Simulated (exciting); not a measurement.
# SiTe (Pm-3m) in exciting: reference runs

Aim: a first look at SiTe with PBEsol, on the cell as given.

Program: exciting sodium. These are calculated values, not measurements. Logs are shortened: lines on timing, memory, paths and dates and some standing lists are left out, and cuts for length are marked.

### Step 1. The structure

Symmetry: Pm-3m, No. 221, cubic system. The conventional cell has a = 3.768 Å, b = 3.768 Å, c = 3.768 Å, α = 90.00°, β = 90.00°, γ = 90.00°. Si (site symmetry m-3m) has 8 Te at 3.26 Å as nearest neighbours. Around Te (site symmetry m-3m) lie 8 Si at 3.26 Å.

The cell was built by a generator and needn't be a form met in nature.

### Step 2. Single point, PBEsol

input.xml

```xml
<input>
  <title>SiTe</title>
  <structure speciespath="./" tshift="false">
    <crystal scale="1">
      <basevect>7.120398464572 0.000000000000 0.000000000000</basevect>
      <basevect>0.000000000000 7.120398464572 0.000000000000</basevect>
      <basevect>0.000000000000 0.000000000000 7.120398464572</basevect>
    </crystal>
    <species speciesfile="Si.xml" rmt="2">
      <atom coord="0.000000000000 0.000000000000 0.000000000000"/>
    </species>
    <species speciesfile="Te.xml" rmt="2.3">
      <atom coord="0.500000000000 0.500000000000 0.500000000000"/>
    </species>
  </structure>
  <groundstate do="fromscratch" ngridk="7 7 7" rgkmax="7.8" gmaxvr="14" lmaxapw="10" lmaxmat="10" lmaxvr="8" xctype="GGA_PBE_SOL" stype="Fermi Dirac" swidth="0.00183747" nempty="10" ValenceRelativity="iora*" epsengy="1e-05" epspot="1e-05" maxscl="60" tforce="true" outputlevel="normal"/>
</input>
```

Potentials or basis: all-electron LAPW+lo, shipped species files, valence relativity iora*.

On the command line:

```sh
$ OMP_NUM_THREADS=1 exciting_smp
```

INFO.OUT:

```text
================================================================================
EXCITING SODIUM started
[... 10 lines left out ...]

 Lattice vectors (cartesian) :
      7.1203984646      0.0000000000      0.0000000000
      0.0000000000      7.1203984646      0.0000000000
      0.0000000000      0.0000000000      7.1203984646

 Reciprocal lattice vectors (cartesian) :
      0.8824204626      0.0000000000      0.0000000000
      0.0000000000      0.8824204626      0.0000000000
      0.0000000000      0.0000000000      0.8824204626

 Unit cell volume                           :     361.0047311587
 Brillouin zone volume                      :       0.6871106998

 Species :    1 (Si)
     parameters loaded from                 :    Si.xml
     name                                   :    silicon
     nuclear charge                         :     -14.00000000
     electronic charge                      :      14.00000000
     atomic mass                            :   51196.73454000
     muffin-tin radius                      :       2.00000000
     # of radial points in muffin-tin       :     300

     atomic positions (lattice) :
       1 :   0.00000000  0.00000000  0.00000000

 Species :    2 (Te)
     parameters loaded from                 :    Te.xml
     name                                   :    tellurium
     nuclear charge                         :     -52.00000000
     electronic charge                      :      52.00000000
     atomic mass                            :  232600.57070000
     muffin-tin radius                      :       2.30000000
     # of radial points in muffin-tin       :     400

     atomic positions (lattice) :
       1 :   0.50000000  0.50000000  0.50000000

 Total number of atoms per unit cell        :       2

 Spin treatment                             :    spin-unpolarised

 Number of Bravais lattice symmetries       :      48
 Number of crystal symmetries               :      48

 k-point grid                               :       7    7    7
 Total number of k-points                   :      20
 k-point set is reduced with crystal symmetries

 R^MT_min * |G+k|_max (rgkmax)              :       7.80000000
 Species with R^MT_min                      :       1 (Si)
 Maximum |G+k| for APW functions            :       3.90000000
 Maximum |G| for potential and density      :      14.00000000

 G-vector grid sizes                        :      32    32    32
 Total number of G-vectors                  :   16831

 Maximum angular momentum used for
     APW functions                          :      10
     computing H and O matrix elements      :      10
     potential and density                  :       8
     inner part of muffin-tin               :       2

 Total nuclear charge                       :     -66.00000000
 Total electronic charge                    :      66.00000000
 Total core charge                          :      46.00000000
 Total valence charge                       :      20.00000000

 Number of empty states                     :      10
 Total number of valence states             :      21

 Maximum Hamiltonian size                   :     389
 Maximum number of plane-waves              :     371
 Total number of local-orbitals             :      18

 Exchange-correlation type                  :      22
     PBEsol, Phys. Rev. Lett. 100, 136406 (2008)
     Generalised gradient approximation (GGA)

[... 20 lines left out ...]
+ SCF iteration number :    1                                                  +
++++++++++++++++++++++++++++++++++++++++++++++++++++++++++++++++++++++++++++++++
 Total energy                               :     -7081.03134831
 _______________________________________________________________
 Fermi energy                               :         0.21261986
 Kinetic energy                             :      7475.85572839
 Coulomb energy                             :    -14363.50168491
 Exchange energy                            :      -189.57301036
 Correlation energy                         :        -3.81238144

 DOS at Fermi energy (states/Ha/cell)       :        25.38089631

 Electron charges :
     core                                   :        46.00000000
     core leakage                           :         0.00576594
     valence                                :        20.00000000
     interstitial                           :         5.65961075
     charge in muffin-tin spheres :
                  atom     1    Si          :        11.45370025
                  atom     2    Te          :        48.88668899
     total charge in muffin-tins            :        60.34038925
     total charge                           :        66.00000000

++++++++++++++++++++++++++++++++++++++++++++++++++++++++++++++++++++++++++++++++
+ SCF iteration number :    2                                                  +
++++++++++++++++++++++++++++++++++++++++++++++++++++++++++++++++++++++++++++++++
 Total energy                               :     -7082.09559476
 _______________________________________________________________
 Fermi energy                               :         0.21032504
 Kinetic energy                             :      7475.16682968
 Coulomb energy                             :    -14363.85648018
 Exchange energy                            :      -189.59358569
 Correlation energy                         :        -3.81235858

 DOS at Fermi energy (states/Ha/cell)       :        26.61019613

 Electron charges :
     core                                   :        46.00000000
     core leakage                           :         0.00572490
     valence                                :        20.00000000
     interstitial                           :         5.64322011
     charge in muffin-tin spheres :
                  atom     1    Si          :        11.46259353
                  atom     2    Te          :        48.89418636
     total charge in muffin-tins            :        60.35677989
     total charge                           :        66.00000000
[... 325 lines left out ...]
++++++++++++++++++++++++++++++++++++++++++++++++++++++++++++++++++++++++++++++++
+ SCF iteration number :   14                                                  +
++++++++++++++++++++++++++++++++++++++++++++++++++++++++++++++++++++++++++++++++
 Total energy                               :     -7083.48781953
 _______________________________________________________________
 Fermi energy                               :         0.20489136
 Kinetic energy                             :      7474.02847421
 Coulomb energy                             :    -14364.08795130
 Exchange energy                            :      -189.61622361
 Correlation energy                         :        -3.81211882

 DOS at Fermi energy (states/Ha/cell)       :        29.15263610

 Electron charges :
     core                                   :        46.00000000
     core leakage                           :         0.00566539
     valence                                :        20.00000000
     interstitial                           :         5.61122686
     charge in muffin-tin spheres :
                  atom     1    Si          :        11.48011815
                  atom     2    Te          :        48.90865499
     total charge in muffin-tins            :        60.38877314
     total charge                           :        66.00000000

 RMS change in effective potential (target) :  0.233392E-08  ( 0.100000E-04)
 Absolute change in total energy   (target) :  0.440626E-06  ( 0.100000E-04)
 Charge distance                   (target) :  0.799759E-09  ( 0.100000E-04)
 Abs. change in max-nonIBS-force   (target) :   0.00000      ( 0.500000E-04)

++++++++++++++++++++++++++++++++++++++++++++++++++++++++++++++++++++++++++++++++
| Convergency criteria checked for the last 2 iterations                       +
| Convergence targets achieved. Performing final SCF iteration                 +
++++++++++++++++++++++++++++++++++++++++++++++++++++++++++++++++++++++++++++++++
 Total energy                               :     -7083.48781971
 _______________________________________________________________
 Fermi energy                               :         0.20489136
 Kinetic energy                             :      7474.02847406
 Coulomb energy                             :    -14364.08795134
 Exchange energy                            :      -189.61622361
 Correlation energy                         :        -3.81211882

 DOS at Fermi energy (states/Ha/cell)       :        29.15263564

 Electron charges :
     core                                   :        46.00000000
     core leakage                           :         0.00566539
     valence                                :        20.00000000
     interstitial                           :         5.61122686
     charge in muffin-tin spheres :
                  atom     1    Si          :        11.48011814
                  atom     2    Te          :        48.90865500
     total charge in muffin-tins            :        60.38877314
     total charge                           :        66.00000000

++++++++++++++++++++++++++++++++++++++++++++++++++++++++++++++++++++++++++++++++
+ Self-consistent loop stopped                                                 +
++++++++++++++++++++++++++++++++++++++++++++++++++++++++++++++++++++++++++++++++
 STATE.OUT is written

--------------------------------------------------------------------------------
- Writing atomic positions and forces                                          -
--------------------------------------------------------------------------------

 Atomic positions (lattice) :
 atom     1  Si  :     0.00000000    0.00000000    0.00000000
 atom     2  Te  :     0.50000000    0.50000000    0.50000000

 Total atomic forces including IBS (cartesian) :
 atom     1  Si  :    -0.00000000   -0.00000000   -0.00000000
 atom     2  Te  :     0.00000000    0.00000000    0.00000000

 Atomic force components including IBS (cartesian) :
 atom     1  Si  :    -0.00000000    0.00000000    0.00000000   HF force
                 :     0.00000000    0.00000000   -0.00000000   core correction
                 :     0.00000000    0.00000000   -0.00000000   IBS correction
 atom     2  Te  :     0.00000000    0.00000000    0.00000000   HF force
                 :    -0.00000000    0.00000000    0.00000000   core correction
                 :    -0.00000000   -0.00000000    0.00000000   IBS correction

********************************************************************************
[... 7 lines left out ...]
| EXCITING SODIUM stopped                                                      =
================================================================================
```

Wall time 49 s (1 thread of AMD EPYC 7R43 (Zen 3), shared host); peak memory 0.15 GiB.

What came out:

| Item | Value |
| --- | --- |
| Free energy | -192751.5323 eV |
| Band gap on the k mesh | none (metal or under the smearing width) |
| All electrons inside the program's atomic spheres | Si 11.48; Te 48.91 (radii Si 2.0, Te 2.3 bohr) |

Levels at points of the mesh, in eV from the Fermi level:
```
           k point  band 7  band 8  band 9  band 10  band 11  band 12  band 13  band 14
(0.00, 0.00, 0.00)   -5.20   -1.67   -1.67    -1.67     3.37     3.37     4.72     4.72
```

Caveat: the log's total energy holds no entropy term; the free energy is that total less TS from the occupations.
